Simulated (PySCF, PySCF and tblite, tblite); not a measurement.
# C₆H₉N: a path driven as rotation about a bond, and NMR exchange, part 2 of 2

PySCF and tblite. Atoms count from 0. Earlier steps stand in the parts before.

## Step 10: Shieldings, start: PBE0/pcSseg-1 in chloroform

The job: settings as JSON, then the geometry in Å.

```
{"job": {"kind": "nmr", "xc": "PBE0", "basis": "pcSseg-1", "solvent": "chloroform", "pop": false}, "charge": 0, "multiplicity": 1}
C      2.992232     0.419810    -0.202100
N      2.231005    -0.256425     0.545316
C      0.893216    -0.347464     0.292846
C     -0.088860    -1.017797     0.913404
C     -1.154382    -0.540791    -0.038480
C     -2.264067     0.300722     0.571944
C     -0.025616     0.242543    -0.765555
H      4.042310     0.461154     0.046290
H      2.667402     0.969904    -1.090101
H     -0.131039    -1.659956     1.773044
H     -1.584934    -1.339581    -0.648269
H     -2.872710     0.751357    -0.209378
H     -2.904955    -0.317249     1.197139
H     -1.842020     1.092346     1.187232
H     -0.137298     1.324818    -0.732834
H      0.172117    -0.074447    -1.788502
```

What it wrote:

```text
coarse grid: 13160 points
cycle   1  E = -288.2671207248  dE =  1.027e+00  |g| = 3.928e-01  |ddm| = 3.614e+00
cycle   2  E = -288.2486240022  dE =  1.850e-02  |g| = 4.873e-01  |ddm| = 8.453e-01
cycle   3  E = -288.3073960730  dE = -5.877e-02  |g| = 9.066e-02  |ddm| = 4.779e-01
cycle   4  E = -288.3092398692  dE = -1.844e-03  |g| = 3.204e-02  |ddm| = 8.639e-02
cycle   5  E = -288.3094762657  dE = -2.364e-04  |g| = 6.573e-03  |ddm| = 2.825e-02
cycle   6  E = -288.3094855601  dE = -9.294e-06  |g| = 2.309e-03  |ddm| = 8.030e-03
final grid: 126592 points
cycle   7  E = -288.3514630837  dE = -3.661e-05  |g| = 8.030e-03  |ddm| = 3.238e-02
cycle   8  E = -288.3514579553  dE =  5.128e-06  |g| = 9.294e-03  |ddm| = 1.586e-02
cycle   9  E = -288.3514798168  dE = -2.186e-05  |g| = 1.035e-03  |ddm| = 8.594e-03
cycle  10  E = -288.3514800721  dE = -2.553e-07  |g| = 2.732e-04  |ddm| = 1.107e-03
cycle  11  E = -288.3514800883  dE = -1.616e-08  |g| = 1.070e-04  |ddm| = 2.913e-04
cycle  12  E = -288.3514800910  dE = -2.699e-09  |g| = 2.060e-05  |ddm| = 9.452e-05
cycle  13  E = -288.3514800911  dE = -8.970e-11  |g| = 6.444e-06  |ddm| = 2.134e-05
converged SCF energy = -288.3514800911

GIAO shielding tensors (ppm)
atom      isotropic    diamagn.    paramagn.     s11        s22        s33       span
  0 C       31.457     254.793    -223.335    -57.790     18.006    134.156    191.945
  1 N     -115.431     328.745    -444.176   -452.754   -157.580    264.042    716.796
  2 C       31.885     257.012    -225.127    -71.018     49.188    117.485    188.503
  3 C       37.536     252.905    -215.369    -43.813     21.770    134.649    178.462
  4 C      153.155     250.399     -97.244    134.920    152.396    172.148     37.228
  5 C      165.545     246.368     -80.823    151.141    160.069    185.424     34.283
  6 C      151.601     251.958    -100.357    138.099    154.060    162.645     24.546
  7 H       24.385      27.778      -3.393     22.903     24.520     25.733      2.830
  8 H       24.083      31.454      -7.371     21.969     23.260     27.019      5.050
  9 H       24.992      33.191      -8.198     24.053     25.069     25.855      1.802
 10 H       28.931      31.168      -2.237     24.560     27.822     34.410      9.850
 11 H       30.248      28.947       1.301     26.271     27.823     36.649     10.378
 12 H       30.187      28.553       1.634     26.058     27.737     36.765     10.707
 13 H       30.932      29.952       0.980     27.388     29.493     35.915      8.527
 14 H       29.620      32.215      -2.596     25.890     28.999     33.970      8.079
 15 H       28.784      31.544      -2.760     25.215     27.254     33.883      8.668
```

Wall time 19 s (1 thread of Intel Xeon at 2.80GHz, shared host); peak memory 0.87 GiB.

This run: HOMO -6.86 eV, LUMO -1.21 eV; dipole 2.08 D.

## Step 11: Single-point energy, saddle of leg 1: PBE0/pcSseg-1 in chloroform

The job: settings as JSON, then the geometry in Å.

```
{"job": {"kind": "sp", "xc": "PBE0", "basis": "pcSseg-1", "solvent": "chloroform", "pop": false}, "charge": 0, "multiplicity": 1}
C      3.271836     0.475954    -0.107808
N      2.086658     0.141682    -0.028611
C      0.821352    -0.185363     0.002511
C     -0.021336    -0.835770     0.825058
C     -1.222757    -0.618016    -0.061509
C     -2.343897     0.235056     0.513497
C     -0.252083     0.124863    -1.019221
H      4.055787    -0.238110    -0.373860
H      3.598700     1.499721     0.094457
H      0.080128    -1.252471     1.807050
H     -1.641719    -1.532412    -0.493526
H     -3.060824     0.501590    -0.261134
H     -2.867178    -0.312971     1.294184
H     -1.940400     1.147803     0.946978
H     -0.461304     1.185812    -1.144026
H     -0.102960    -0.337367    -1.994041
```

What it wrote:

```text
coarse grid: 13160 points
cycle   1  E = -288.2249313836  dE =  1.163e+00  |g| = 4.367e-01  |ddm| = 3.628e+00
cycle   2  E = -288.1906497199  dE =  3.428e-02  |g| = 5.705e-01  |ddm| = 9.843e-01
cycle   3  E = -288.2775184567  dE = -8.687e-02  |g| = 6.850e-02  |ddm| = 5.964e-01
cycle   4  E = -288.2785326485  dE = -1.014e-03  |g| = 2.966e-02  |ddm| = 8.712e-02
cycle   5  E = -288.2787108157  dE = -1.782e-04  |g| = 1.311e-02  |ddm| = 2.956e-02
cycle   6  E = -288.2787456069  dE = -3.479e-05  |g| = 2.784e-03  |ddm| = 9.548e-03
cycle   7  E = -288.2787473221  dE = -1.715e-06  |g| = 6.722e-04  |ddm| = 2.634e-03
final grid: 126592 points
cycle   8  E = -288.3203925030  dE = -3.380e-05  |g| = 7.489e-03  |ddm| = 3.051e-02
cycle   9  E = -288.3203899421  dE =  2.561e-06  |g| = 8.251e-03  |ddm| = 1.461e-02
cycle  10  E = -288.3204071021  dE = -1.716e-05  |g| = 8.896e-04  |ddm| = 7.642e-03
cycle  11  E = -288.3204072902  dE = -1.881e-07  |g| = 2.222e-04  |ddm| = 7.946e-04
cycle  12  E = -288.3204072998  dE = -9.634e-09  |g| = 9.573e-05  |ddm| = 2.135e-04
cycle  13  E = -288.3204073018  dE = -1.964e-09  |g| = 3.198e-05  |ddm| = 1.021e-04
cycle  14  E = -288.3204073020  dE = -2.105e-10  |g| = 1.039e-05  |ddm| = 3.254e-05
converged SCF energy = -288.3204073020
```

It took 10 s on 1 thread of Intel Xeon at 2.80GHz, shared host; peak memory 0.65 GiB.

Key values: HOMO -5.27 eV, LUMO -0.81 eV; dipole 2.50 D.

## Step 12: Second level: PBE0/pcSseg-1 + D3(BJ), IEF-PCM chloroform

The job: settings as JSON, then the geometry in Å.

```
{"job": {"smiles": "C=NC1=CC(C)C1", "charge": 0, "mult": 1, "motion": "rotation", "what": "imine", "atoms": [0, 1], "drives": [{"terms": [["t", [7, 0, 1, 2], 0.5], ["t", [8, 0, 1, 2], 0.5]], "by": 180, "n": 12}], "study": "path", "level": {"kind": "nmr", "xc": "PBE0", "basis": "pcSseg-1", "wide": true, "solvent": "chloroform"}, "fields": [200, 500, 600], "first": 1, "seed": 161, "kind": "pathvar"}, "charge": 0, "multiplicity": 1}
C      2.992232     0.419810    -0.202100
N      2.231005    -0.256425     0.545316
C      0.893216    -0.347464     0.292846
C     -0.088860    -1.017797     0.913404
C     -1.154382    -0.540791    -0.038480
C     -2.264067     0.300722     0.571944
C     -0.025616     0.242543    -0.765555
H      4.042310     0.461154     0.046290
H      2.667402     0.969904    -1.090101
H     -0.131039    -1.659956     1.773044
H     -1.584934    -1.339581    -0.648269
H     -2.872710     0.751357    -0.209378
H     -2.904955    -0.317249     1.197139
H     -1.842020     1.092346     1.187232
H     -0.137298     1.324818    -0.732834
H      0.172117    -0.074447    -1.788502
```

What it wrote:

```text
stationary points (kcal/mol above the start)
  n  kind          group   xTB      DFT    lowest mode
  0  minimum      C1       0.00     0.00      72.0
  1  saddle       C1      11.63    19.73    -348.0
  2  minimum      C1      -0.00     0.00      71.9

GFN2-xTB energies: T/K, barrier G, reaction G (kcal/mol), k forward, k back (1/s)
 150.00    10.40     0.00     0.0044    0.00442
 200.00    10.38     0.00       37.6       37.7
 250.00    10.36     0.00   9.06e+03   9.08e+03
 298.15    10.35     0.00   3.23e+05   3.24e+05
 350.00    10.33     0.00   5.16e+06   5.16e+06
 400.00    10.32    -0.00   3.83e+07   3.83e+07
 500.00    10.32    -0.00   6.45e+08   6.45e+08

PBE0/pcSseg-1 + D3(BJ) energies: T/K, barrier G, reaction G (kcal/mol), k forward, k back (1/s)
 150.00    17.53     0.00   1.79e-13    1.8e-13
 200.00    17.51     0.00   6.05e-07   6.07e-07
 250.00    17.50     0.00    0.00528    0.00529
 298.15    17.48     0.00       1.91       1.92
 350.00    17.46     0.00        182        182
 400.00    17.45     0.00   4.86e+03   4.86e+03
 500.00    17.45    -0.00   4.93e+05   4.93e+05

PBE0/pcSseg-1 + D3(BJ), IEF-PCM chloroform energies: T/K, barrier G, reaction G (kcal/mol), k forward, k back (1/s)
 150.00    18.50     0.00   6.95e-15   6.98e-15
 200.00    18.48     0.00   5.29e-08   5.31e-08
 250.00    18.46     0.00   0.000752   0.000754
 298.15    18.45     0.00      0.373      0.374
 350.00    18.43     0.00       45.2       45.2
 400.00    18.42     0.00   1.44e+03   1.44e+03
 500.00    18.42    -0.00   1.86e+05   1.86e+05
```

Run time: 83 s. Hardware: 1 thread of Intel Xeon at 2.80GHz, shared host; peak memory 0.87 GiB. This counts the runs that the step sums up.

Barriers by level (kcal/mol; entropies in cal/(mol K)). Zero-point and thermal terms come from xTB in every row. ΔG‡ leaves symmetry out; the rate counts equivalent paths (a factor of 2); effective ΔG‡, where given, is the barrier that would give that rate by Eyring's equation alone:

| level | ΔE‡ | with zero-point | ΔH‡ | ΔS‡ | ΔG‡ (298 K) | ΔE of reaction | k at 298 K (1/s) | effective ΔG‡ |
| --- | --- | --- | --- | --- | --- | --- | --- | --- |
| GFN2-xTB | 11.63 | 10.41 | 10.40 | 0.2 | 10.35 | 0.00 | 3.2e+05 | 9.94 |
| PBE0/pcSseg-1 + D3(BJ) | 18.76 | 17.55 | 17.53 | 0.2 | 17.48 | 0.00 | 1.9 | 17.07 |
| PBE0/pcSseg-1 + D3(BJ), IEF-PCM chloroform | 19.73 | 18.52 | 18.50 | 0.2 | 18.45 | 0.00 | 0.37 | 18.04 |

## Step 13: What came out

The summary covers parts 1 to 2.

| quantity | value |
| --- | --- |
| barrier (PBE0/pcSseg-1 + D3(BJ)) | ΔE‡ 18.8, ΔG‡(298 K) 17.5 kcal/mol |
| barrier (GFN2-xTB) | ΔE‡ 11.6 kcal/mol |
| rate at 298 K | 1.9 s⁻¹ |
| end of the path | the start, renumbered or mirrored |
| coalescence of 1H H7 | 360 K at 600 MHz |
| stages that failed or stayed incomplete | 1 |

**Reading.** The saddle has a nearly straight angle, C0–N1–C2 (177°), which it lacks at the start: the motion passes through an in-plane inversion or a T-shaped form rather than a plain rotation or pyramidal inversion. The barrier is 18.8 kcal/mol at the DFT level (xTB: 11.6); with thermal terms and the count of paths the DFT value gives a rate of 1.9 s⁻¹ at 298 K. An error of 1.4 kcal/mol changes that rate tenfold. The 1H lines of H7 and its partners, 170 Hz apart at 600 MHz, merge at 360 K, so by this path alone the exchange at 298 K is slow for them; other paths were not followed. It was not proven that each saddle links the two ends. PBE0/pcSseg-1 + D3(BJ), IEF-PCM chloroform moves the barrier from 18.8 to 19.7 kcal/mol.
